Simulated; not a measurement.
# TaF: a trial structure relaxed, part 2 of 4

Aim: relax TaF from this start, tungsten carbide type (P-6m2, No. 187), and see where it ends.

DFT PBE, scalar-relativistic, plane waves, PAW.

## (3) Rough relaxation on the coarse mesh (candidate A)

File input.yaml:

```yaml
crystal:
  lattice:
    - [3.0786830728, 0.0, 0.0]
    - [-1.5393415364, 2.6662177513, 0.0]
    - [0.0, 0.0, 3.0027892091]
  atoms:
    - { symbol: Ta, position: [0.0, 0.0, 0.0] }
    - { symbol: F, position: [0.6666666667, 0.3333333333, 0.5] }
basis:
  ecutwfc: 420
kpoints:
  mp_grid: { grid: [6, 6, 6] }
hamiltonian:
  xc: pbe
scf:
  occupations: { method: gaussian, width: 0.1 }
  lower_state_search: "off"
output:
  forces: true
  stress: true
  eigenvalues: true
relax:
  adjacent_minimum: "off"
  f_tol: 0.04
  max_steps: 70
  cell: { stress_tol: 0.4 }
```

On the command line:

```bash
$ dft run input.yaml --threads 1 --pin off --max-ram 2560MiB --backend cpu --events-out ev --progress --plain --runs-dir out
```

Output:

```text
Warning: RAYON_NUM_THREADS=1 ignored (pool sized by the plan → 1); use --threads N
Engine: dft, aarch64-unknown-linux-gnu
Pseudopotentials: kind: paw
Pseudopotential: Ta, paw, valence charge 13, recommended cutoff 420 eV (normal), Ta.paw
Pseudopotential: F, paw, valence charge 7, recommended cutoff 420 eV (normal), F.paw
Functional definition: PBE
  parameter kappa = 0.804
  parameter beta = 0.06672455060314922
  exchange = pbe_x(kappa = kappa, mu = beta*pi^2/3)
  correlation = pbe_c(beta = beta)
Crystal: 2 atoms, lattice volume = 24.648 Å³
Basis set: ecut = 420 eV, 491 PW (Γ), exchange–correlation on 48×48×48 points (8 copies of the dense FFT grid, shifted against one another)
Bands: 14, of which v1, the nominal top of the filled ones, is band 10 counted from 1 (9 counted from 0)
Symmetry: 12 space group operations
Space group: P-6m2 (ITA 187), of the structure as read, at distance tolerance 2.9e-5 Å
k-points: 28 of 216 (time reversal used)
Non-local potential: Ta, projectors of the file, l = 0: 3, l = 1: 2, l = 2: 2, l = 3: 1
Non-local potential: F, projectors of the file, l = 0: 2, l = 1: 2, l = 2: 1
PAW form: soft (Blöchl's): semilocal exchange-correlation on the pseudo side does not see the compensation charge
PAW one-centre angular grid: Ta, 590 points (default); XC on 64 Gauss nodes
PAW one-centre angular grid: F, 110 points (default); XC on 64 Gauss nodes
Initial density: superposition of atomic densities (neutral atoms: chi_scale 0, normalization atom), corrected by the library's trained network
Initial wavefunctions: pseudopotential atomic-orbital guess
Functional: x = pbe(κ = 0.804, μ = 0.2195149727645171), c = pbe(β = 0.06672455060314922)
SCF iter   1: F=—  HF=-10737.578438 eV  |F-HF|=—  |Δ(HF+E_count)|=         —  Δρ=1.60e-2  dr2=6.11e-2  ethr=1.77e-3  ⟨swp⟩=5.4  Hψ=1890  notcnv=0
preconditioner: auto → none  [metal: Δε(μ)=0.064 eV  Ē_g=9.057 eV  σ=0.100 eV  W_gap=0.32  n_scr=8 (ndim 8)  ℏωp=23.7 eV  f_vac=0.000  D(μ)=2.27/eV (n_scr^D=26)  sad-step TF]
SCF iter   2: F=—  HF=-10737.569826 eV  |F-HF|=—  |Δ(HF+E_count)|=   8.61e-3  Δρ=9.88e-3  dr2=2.65e-2  ethr=3.05e-4  ⟨swp⟩=1.0  Hψ=616  notcnv=0
SCF iter   3: F=—  HF=-10737.563348 eV  |F-HF|=—  |Δ(HF+E_count)|=   6.48e-3  Δρ=1.30e-3  dr2=2.19e-4  ethr=1.33e-4  ⟨swp⟩=2.2  Hψ=515  notcnv=0
SCF iter   4: F=—  HF=-10737.563353 eV  |F-HF|=—  |Δ(HF+E_count)|=   4.81e-6  Δρ=4.59e-4  dr2=4.37e-5  ethr=1.10e-6  ⟨swp⟩=2.8  Hψ=674  notcnv=0
SCF iter   5: F=—  HF=-10737.563336 eV  |F-HF|=—  |Δ(HF+E_count)|=   1.70e-5  Δρ=6.30e-5  dr2=9.26e-7  ethr=2.19e-7  ⟨swp⟩=2.7  Hψ=624  notcnv=0
SCF iter   6: F=-10737.563336 eV  HF=-10737.563336 eV  |F-HF|=1.42e-8  |Δ(HF+E_count)|=   2.13e-7  Δρ=1.45e-5  dr2=2.40e-8  ethr=5.00e-10  ⟨swp⟩=6.0  Hψ=1846  notcnv=0
SCF 1 converged in 6 iterations: F = -10737.563336 eV  dr2 = 2.40e-8
relax step   1: F+E_penalty+E_count = -10737.56333563 eV  Δ(F+E_penalty+E_count) = +0.000e0 eV  max|allowed force component| = 6.476e-17 eV/Å  Δτ_max = 0.0000 Å  P = +26.752 GPa  Ω = 24.648 Å³  (6 SCF iters, dr2 threshold 1.00e-7 eV, accepted)
Crystal: 2 atoms, lattice volume = 28.227 Å³
Basis set: ecut = 420 eV, 575 PW (Γ), exchange–correlation on 48×48×48 points (8 copies of the dense FFT grid, shifted against one another)
Initial density: handed on by an earlier stage of this run
Initial wavefunctions: those handed on with the density
iter 1 solved again at ethr=2.04e-3 eV; its pass at ethr=3.10e-3 eV (dr2=4.07e-1 eV) is discarded
SCF iter   1: F=—  HF=-10737.936419 eV  |F-HF|=—  |Δ(HF+E_count)|=         —  Δρ=3.10e-2  dr2=4.05e-1  ethr=2.04e-3  ⟨swp⟩=1.0  Hψ=2515  notcnv=0
preconditioner: auto → none  [metal: Δε(μ)=0.089 eV  Ē_g=8.251 eV  σ=0.100 eV  W_gap=0.40  n_scr=8 (ndim 8)  ℏωp=22.1 eV  f_vac=0.000  D(μ)=3.67/eV (n_scr^D=58)]
SCF iter   2: F=—  HF=-10737.836193 eV  |F-HF|=—  |Δ(HF+E_count)|=   1.00e-1  Δρ=1.00e-2  dr2=4.16e-2  ethr=2.02e-3  ⟨swp⟩=2.4  Hψ=570  notcnv=0
SCF iter   3: F=—  HF=-10737.821976 eV  |F-HF|=—  |Δ(HF+E_count)|=   1.42e-2  Δρ=2.84e-3  dr2=3.13e-3  ethr=2.08e-4  ⟨swp⟩=1.7  Hψ=501  notcnv=0
SCF iter   4: F=—  HF=-10737.821045 eV  |F-HF|=—  |Δ(HF+E_count)|=   9.31e-4  Δρ=5.76e-4  dr2=5.30e-5  ethr=1.56e-5  ⟨swp⟩=1.9  Hψ=504  notcnv=0
SCF iter   5: F=—  HF=-10737.821048 eV  |F-HF|=—  |Δ(HF+E_count)|=   2.87e-6  Δρ=1.22e-4  dr2=1.44e-6  ethr=2.65e-7  ⟨swp⟩=2.6  Hψ=672  notcnv=0
SCF iter   6: F=-10737.821049 eV  HF=-10737.821049 eV  |F-HF|=1.86e-9  |Δ(HF+E_count)|=   1.16e-6  Δρ=1.77e-5  dr2=4.45e-8  ethr=1.00e-9  ⟨swp⟩=5.9  Hψ=1815  notcnv=0
SCF 2 converged in 6 iterations: F = -10737.821049 eV  dr2 = 4.45e-8
relax step   2: F+E_penalty+E_count = -10737.82104902 eV  Δ(F+E_penalty+E_count) = -2.577e-1 eV  max|allowed force component| = 5.089e-17 eV/Å  Δτ_max = 0.0000 Å  P = +0.035 GPa  Ω = 28.227 Å³  energy of the carried Pulay correction = -9.980e-3 eV  (6 SCF iters, dr2 threshold 2.00e-7 eV, accepted)
Crystal: 2 atoms, lattice volume = 28.207 Å³
Basis set: ecut = 420 eV, 551 PW (Γ), exchange–correlation on 48×48×48 points (8 copies of the dense FFT grid, shifted against one another)
iter 1 solved again at ethr=3.43e-5 eV; its pass at ethr=3.10e-3 eV (dr2=6.86e-3 eV) is discarded
SCF iter   1: F=—  HF=-10737.824867 eV  |F-HF|=—  |Δ(HF+E_count)|=         —  Δρ=4.07e-3  dr2=6.97e-3  ethr=3.43e-5  ⟨swp⟩=1.8  Hψ=2258  notcnv=0
preconditioner: auto → none  [metal: Δε(μ)=0.052 eV  Ē_g=7.849 eV  σ=0.100 eV  W_gap=0.28  n_scr=8 (ndim 8)  ℏωp=22.1 eV  f_vac=0.000  D(μ)=3.35/eV (n_scr^D=58)]
SCF iter   2: F=—  HF=-10737.823179 eV  |F-HF|=—  |Δ(HF+E_count)|=   1.69e-3  Δρ=1.01e-3  dr2=3.05e-4  ethr=3.43e-5  ⟨swp⟩=2.1  Hψ=536  notcnv=0
SCF iter   3: F=—  HF=-10737.823089 eV  |F-HF|=—  |Δ(HF+E_count)|=   8.97e-5  Δρ=2.82e-4  dr2=8.96e-6  ethr=1.53e-6  ⟨swp⟩=2.0  Hψ=563  notcnv=0
SCF iter   4: F=—  HF=-10737.823091 eV  |F-HF|=—  |Δ(HF+E_count)|=   2.14e-6  Δρ=3.53e-5  dr2=1.65e-7  ethr=4.48e-8  ⟨swp⟩=2.9  Hψ=671  notcnv=0
iter 5 did not close the SCF: its close was put off for the readings that it lacked (scf_convergence_deferred on its scf_iter line)
SCF iter   5: F=-10737.823091 eV  HF=-10737.823091 eV  |F-HF|=2.37e-9  |Δ(HF+E_count)|=   4.60e-8  Δρ=6.11e-6  dr2=3.91e-9  ethr=8.24e-10  ⟨swp⟩=1.9  Hψ=489  notcnv=0
SCF iter   6: F=-10737.823091 eV  HF=-10737.823091 eV  |F-HF|=6.00e-11  |Δ(HF+E_count)|=   2.72e-9  Δρ=7.39e-7  dr2=1.15e-10  ethr=1.95e-11  ⟨swp⟩=1.5  Hψ=1170  notcnv=0
SCF 3 converged in 6 iterations: F = -10737.823091 eV  dr2 = 1.15e-10
relax step   3: F+E_penalty+E_count = -10737.82309149 eV  Δ(F+E_penalty+E_count) = -2.042e-3 eV  max|allowed force component| = 1.503e-16 eV/Å  Δτ_max = 0.0000 Å  P = +0.083 GPa  Ω = 28.207 Å³  energy of the carried Pulay correction = -9.875e-3 eV  (6 SCF iters, dr2 threshold 2.00e-7 eV, accepted)
[... from here on, the SCF cycles and remarks between the steps are left out ...]
relax step   4: F+E_penalty+E_count = -10737.83679885 eV  Δ(F+E_penalty+E_count) = -1.371e-2 eV  max|allowed force component| = 1.758e-16 eV/Å  Δτ_max = 0.0000 Å  P = +0.190 GPa  Ω = 28.151 Å³  energy of the carried Pulay correction = -9.597e-3 eV  (6 SCF iters, dr2 threshold 2.00e-7 eV, accepted)
relax step   5: F+E_penalty+E_count = -10737.93223226 eV  Δ(F+E_penalty+E_count) = -9.543e-2 eV  max|allowed force component| = 7.401e-17 eV/Å  Δτ_max = 0.0000 Å  P = +0.550 GPa  Ω = 27.914 Å³  energy of the carried Pulay correction = -8.587e-3 eV  (6 SCF iters, dr2 threshold 2.00e-7 eV, accepted)
relax step   6: F+E_penalty+E_count = -10738.10943039 eV  Δ(F+E_penalty+E_count) = -1.772e-1 eV  max|allowed force component| = 2.313e-17 eV/Å  Δτ_max = 0.0000 Å  P = +0.395 GPa  Ω = 27.606 Å³  energy of the carried Pulay correction = -7.365e-3 eV  (6 SCF iters, dr2 threshold 2.00e-7 eV, accepted)
relax step   7: F+E_penalty+E_count = -10738.34595521 eV  Δ(F+E_penalty+E_count) = -2.365e-1 eV  max|allowed force component| = 3.571e-17 eV/Å  Δτ_max = 0.0000 Å  P = -0.813 GPa  Ω = 27.133 Å³  energy of the carried Pulay correction = -5.671e-3 eV  (6 SCF iters, dr2 threshold 2.00e-7 eV, accepted)
relax step   8: F+E_penalty+E_count = -10738.52553159 eV  Δ(F+E_penalty+E_count) = -1.796e-1 eV  max|allowed force component| = 1.573e-16 eV/Å  Δτ_max = 0.0000 Å  P = +0.374 GPa  Ω = 26.362 Å³  energy of the carried Pulay correction = -3.109e-3 eV  (6 SCF iters, dr2 threshold 2.00e-7 eV, accepted)
relax step   9: F+E_penalty+E_count = -10738.56890208 eV  Δ(F+E_penalty+E_count) = -4.337e-2 eV  max|allowed force component| = 6.592e-17 eV/Å  Δτ_max = 0.0000 Å  P = +1.907 GPa  Ω = 25.697 Å³  energy of the carried Pulay correction = -8.020e-4 eV  (6 SCF iters, dr2 threshold 2.00e-7 eV, accepted)
relax step  10: F+E_penalty+E_count = -10738.57404589 eV  Δ(F+E_penalty+E_count) = -5.144e-3 eV  max|allowed force component| = 1.295e-16 eV/Å  Δτ_max = 0.0000 Å  P = -1.005 GPa  Ω = 26.162 Å³  energy of the carried Pulay correction = -2.218e-3 eV  (6 SCF iters, dr2 threshold 2.00e-7 eV, accepted)
relax step  11: F+E_penalty+E_count = -10738.57506106 eV  Δ(F+E_penalty+E_count) = -1.015e-3 eV  max|allowed force component| = 5.435e-17 eV/Å  Δτ_max = 0.0000 Å  P = +0.139 GPa  Ω = 26.002 Å³  energy of the carried Pulay correction = -1.759e-3 eV  (6 SCF iters, dr2 threshold 2.00e-7 eV, accepted)
relax step  12: F+E_penalty+E_count = -10738.82515326 eV  Δ(F+E_penalty+E_count) = -2.501e-1 eV  max|allowed force component| = 1.110e-16 eV/Å  Δτ_max = 0.0000 Å  P = +8.560 GPa  Ω = 26.002 Å³  stress off target by 2.23e1 GPa  SCF on the basis re-selected at this cell (its energy is not comparable with the rows above)  (6 SCF iters)
relax step  13: F+E_penalty+E_count = -10738.91501165 eV  Δ(F+E_penalty+E_count) = -8.986e-2 eV  max|allowed force component| = 1.480e-16 eV/Å  Δτ_max = 0.0000 Å  P = +3.307 GPa  Ω = 26.892 Å³  energy of the carried Pulay correction = -2.831e-3 eV  (6 SCF iters, dr2 threshold 2.00e-7 eV, accepted)
relax step  14: F+E_penalty+E_count = -10738.91939910 eV  Δ(F+E_penalty+E_count) = -4.387e-3 eV  max|allowed force component| = 6.708e-17 eV/Å  Δτ_max = 0.0000 Å  P = -2.265 GPa  Ω = 28.017 Å³  energy of the carried Pulay correction = -7.972e-3 eV  (6 SCF iters, dr2 threshold 2.00e-7 eV, accepted)
relax step  15: F+E_penalty+E_count = -10738.92753004 eV  Δ(F+E_penalty+E_count) = -8.131e-3 eV  max|allowed force component| = 4.626e-17 eV/Å  Δτ_max = 0.0000 Å  P = -0.097 GPa  Ω = 27.559 Å³  energy of the carried Pulay correction = -5.636e-3 eV  (6 SCF iters, dr2 threshold 2.00e-7 eV, accepted)
relax step  16: F+E_penalty+E_count = -10738.93648821 eV  Δ(F+E_penalty+E_count) = -8.958e-3 eV  max|allowed force component| = 8.789e-17 eV/Å  Δτ_max = 0.0000 Å  P = +0.158 GPa  Ω = 27.559 Å³  stress off target by 6.12e-1 GPa  SCF on the basis re-selected at this cell (its energy is not comparable with the rows above)  (6 SCF iters)
relax step  17: F+E_penalty+E_count = -10738.93650042 eV  Δ(F+E_penalty+E_count) = -1.221e-5 eV  max|allowed force component| = 2.614e-16 eV/Å  Δτ_max = 0.0000 Å  P = +0.012 GPa  Ω = 27.595 Å³  energy of the carried Pulay correction = -9.354e-5 eV  (6 SCF iters, dr2 threshold 2.00e-7 eV, accepted)
iter 1 solved again at ethr=7.81e-8 eV; its pass at ethr=3.10e-3 eV (dr2=1.56e-5 eV) is discarded
SCF iter   1: F=—  HF=-10738.936583 eV  |F-HF|=—  |Δ(HF+E_count)|=         —  Δρ=9.32e-5  dr2=5.49e-8  ethr=7.81e-8  ⟨swp⟩=3.1  Hψ=3057  notcnv=0
preconditioner: auto → none  [metal: Δε(μ)=0.068 eV  Ē_g=7.783 eV  σ=0.100 eV  W_gap=0.36  n_scr=2 (ndim 8)  ℏωp=22.4 eV  f_vac=0.000  D(μ)=0.69/eV (n_scr^D=2)]
SCF iter   2: F=—  HF=-10738.936568 eV  |F-HF|=—  |Δ(HF+E_count)|=   1.45e-5  Δρ=4.65e-5  dr2=1.34e-8  ethr=2.74e-10  ⟨swp⟩=2.2  Hψ=613  notcnv=0
iter 3 did not close the SCF: its close was put off for the readings that it lacked (scf_convergence_deferred on its scf_iter line)
SCF iter   3: F=-10738.936572 eV  HF=-10738.936572 eV  |F-HF|=2.72e-9  |Δ(HF+E_count)|=   4.04e-6  Δρ=2.20e-6  dr2=5.07e-10  ethr=6.71e-11  ⟨swp⟩=2.1  Hψ=532  notcnv=0
iter 4 did not close the SCF: its close was put off for the readings that it lacked (scf_convergence_deferred on its scf_iter line)
SCF iter   4: F=-10738.936572 eV  HF=-10738.936572 eV  |F-HF|=2.18e-11  |Δ(HF+E_count)|=   3.01e-9  Δρ=3.98e-7  dr2=2.26e-11  ethr=2.53e-12  ⟨swp⟩=2.0  Hψ=512  notcnv=0
iter 5 did not close the SCF: its close was put off for the readings that it lacked (scf_convergence_deferred on its scf_iter line)
SCF iter   5: F=-10738.936572 eV  HF=-10738.936572 eV  |F-HF|=1.82e-12  |Δ(HF+E_count)|=  3.64e-11  Δρ=5.19e-8  dr2=3.27e-13  ethr=1.00e-12  ⟨swp⟩=1.0  Hψ=392  notcnv=0
iter 6 did not close the SCF: its close was put off for the readings that it lacked (scf_convergence_deferred on its scf_iter line)
SCF iter   6: F=-10738.936572 eV  HF=-10738.936572 eV  |F-HF|=3.64e-12  |Δ(HF+E_count)|=  3.64e-12  Δρ=1.90e-8  dr2=3.30e-14  ethr=1.00e-12  ⟨swp⟩=1.0  Hψ=392  notcnv=0
SCF iter   7: F=-10738.936572 eV  HF=-10738.936572 eV  |F-HF|=0.00e0  |Δ(HF+E_count)|=  3.64e-12  Δρ=4.06e-9  dr2=4.05e-15  ethr=1.00e-12  ⟨swp⟩=1.0  Hψ=897  notcnv=0
SCF 18 converged in 7 iterations: F = -10738.936572 eV  dr2 = 4.05e-15
relax step  18: F+E_penalty+E_count = -10738.93657234 eV  Δ(F+E_penalty+E_count) = -7.192e-5 eV  max|allowed force component| = 2.498e-16 eV/Å  Δτ_max = 0.0000 Å  P = +0.013 GPa  Ω = 27.595 Å³  stress off target by 5.25e-2 GPa  SCF on the basis re-selected at this cell (its energy is not comparable with the rows above)  (7 SCF iters)
basis re-selected at this cell: Δ(F+E_penalty+E_count) = -7.192e-5 eV, ΔP = +0.002 GPa vs the last step (what re-selecting the basis moved, of the pressure what is left beyond the Pulay correction that the steps carried, after the strain that the cell walked since its last selection, with what the two solves' SCF thresholds leave and, on support functions, any second-order correction that the steps lacked; it is no measure of the basis error at this ecutwfc). This SCF's stress stands 5.25e-2 GPa from its target on what of the cell is left free (relax.cell.stress_tol is 4.00e-1 GPa) and its largest allowed force component is 2.50e-16 eV/Å (relax.f_tol is 4.00e-2 eV/Å): within both
SCF converged after 7 iterations
Free energy (F): -10738.936572 eV
Harris-Foulkes:  -10738.936572 eV  (|F-HF|=0.00e0)
Internal energy: -10738.933128 eV  (E = F + TS)
E sigma→0 (E₀):  -10738.934850 eV
Entropy (-TS):   -0.003444 eV (-1.722 meV/atom)
Fermi energy:    14.848538 eV
--- Per-component energies (eV) ---
  E_band       = -145.134508
  E_kinetic    = 572.748399
  E_local      = -1087.564948  (includes V_loc(G=0)·N_el)
  E_nonlocal   = 88.860086
  E_hartree    = 382.255919
  E_xc         = -297.497380
  E_vxc        = -305.358493  (∫ρ·V_xc dr)
  E_paw        = -8596.661661  (= ΣΔE_a)
  E_vpaw       = -178.333580  (= ΣTr[D̂ρ^β])
  E_aug_tail   = 0.002189  (compensation charges beyond the density's cutoff)
  E_ewald      = -1801.075733
  E_smearing   = -0.003444  (= −TS)
  E_closure    = 0.000000  (closes the sum)
  Σ components = -10738.936572   (vs F -10738.936572, Δ=0.00e0)
--- Forces (eV/Å), atoms counted from 1 ---
  atom   1  Ta     0.00000000    -0.00000000     0.00000000
  atom   2  F      0.00000000     0.00000000    -0.00000000
  max |Σ_I F_I| component: 2.04e-16 eV/Å
--- Stress (GPa, compression-positive) ---
       -0.006381       0.000000       0.000000
        0.000000      -0.006381      -0.000000
        0.000000      -0.000000       0.052515
  P = ⅓ Tr σ = 0.0133 GPa (0.133 kbar)
--- Band table (eV; the first three rows and the last of 28) ---
  k-point 0: bands = ["-53.4578", "-20.3804", "-19.0629", "-19.0629", "-10.3124", "7.6223", "8.6634", "9.7732", "9.7732", "14.4810", "15.4055", "15.4055", "18.8990", "18.8990"]
  k-point 1: bands = ["-53.4577", "-20.3915", "-19.0627", "-19.0627", "-10.2708", "6.8424", "9.4616", "9.7782", "9.7782", "14.8680", "15.3639", "15.3639", "18.9035", "18.9035"]
  k-point 2: bands = ["-53.4576", "-20.4136", "-19.0624", "-19.0624", "-10.1870", "6.0308", "9.7876", "9.7876", "10.2822", "15.2842", "15.2842", "16.0180", "18.9070", "18.9070"]
  k-point 27: bands = ["-53.2916", "-20.1338", "-20.1274", "-20.1233", "-9.7078", "7.6352", "7.9721", "8.1493", "14.2286", "14.7997", "15.3083", "15.4979", "17.0424", "23.2282"]
--- Relaxed structure (15 steps of the walk, 15 accepted, 3 SCFs on fresh bases) ---
  F+E_penalty+E_count = -10738.93657234 eV   max|allowed force component| = 2.498e-16 eV/Å   (the final SCF, on the basis selected at the relaxed cell)
  cell:  # Å, volume = 27.5951 Å³
    - [2.7712214418741494, -1.738584078353446e-32, 3.3956720280340745e-34]
    - [-1.3856107209370747, 2.3999481681751544, 1.3907408983831113e-17]
    - [3.311963941142715e-34, 1.5663018372467867e-17, 4.149151043295738]
  atoms:
    - { symbol: Ta, position: [-3.700743415524895e-17, -1.6276848127954213e-32, -2.495871438440705e-33] }
    - { symbol: F, position: [0.6666666666666665, 0.33333333333333326, 0.5] }
```

It took 23 s on 1 thread of Arm Neoverse V2, shared host; peak memory 0.28 GiB.

Step by step:

```
step  energy from step 1 (eV/cell)  largest force component (eV/Å)  pressure (GPa)  volume (Å³)
   1                        0.0000                          0.0000           26.75        24.65
   2                       -0.2577                          0.0000            0.03        28.23
   3                       -0.2598                          0.0000            0.08        28.21
   4                       -0.2735                          0.0000            0.19        28.15
   5                       -0.3689                          0.0000            0.55        27.91
   6                       -0.5461                          0.0000            0.40        27.61
   7                       -0.7826                          0.0000           -0.81        27.13
   8                       -0.9622                          0.0000            0.37        26.36
   9                       -1.0056                          0.0000            1.91        25.70
  10                       -1.0107                          0.0000           -1.00        26.16
  11                       -1.0117                          0.0000            0.14        26.00
  12                       -1.2618                          0.0000            8.56        26.00
  13                       -1.3517                          0.0000            3.31        26.89
  14                       -1.3561                          0.0000           -2.26        28.02
  15                       -1.3642                          0.0000           -0.10        27.56
  16                       -1.3732                          0.0000            0.16        27.56
  17                       -1.3732                          0.0000            0.01        27.60
  18                       -1.3732                          0.0000            0.01        27.60
```

Step 1 is the start. Steps 12, 16, 18 each repeat the geometry before them on a plane-wave basis chosen anew, so the energy can jump there without any move.

|  | before | after | change |
| --- | --- | --- | --- |
| a (Å) | 3.079 | 2.771 | -10.0 % |
| b (Å) | 3.079 | 2.771 | -10.0 % |
| c (Å) | 3.003 | 4.149 | +38.2 % |
| volume (Å³/atom) | 12.32 | 13.80 | +12.0 % |
| shortest distance (Å) | 2.327 | 2.620 | +12.6 % |
| space group (0.01 Å) | P-6m2 | P-6m2 | same |


Forces and stress were held to the start's 12 operations: a distortion of lower symmetry was not tested.

[end of part 2 of 4]
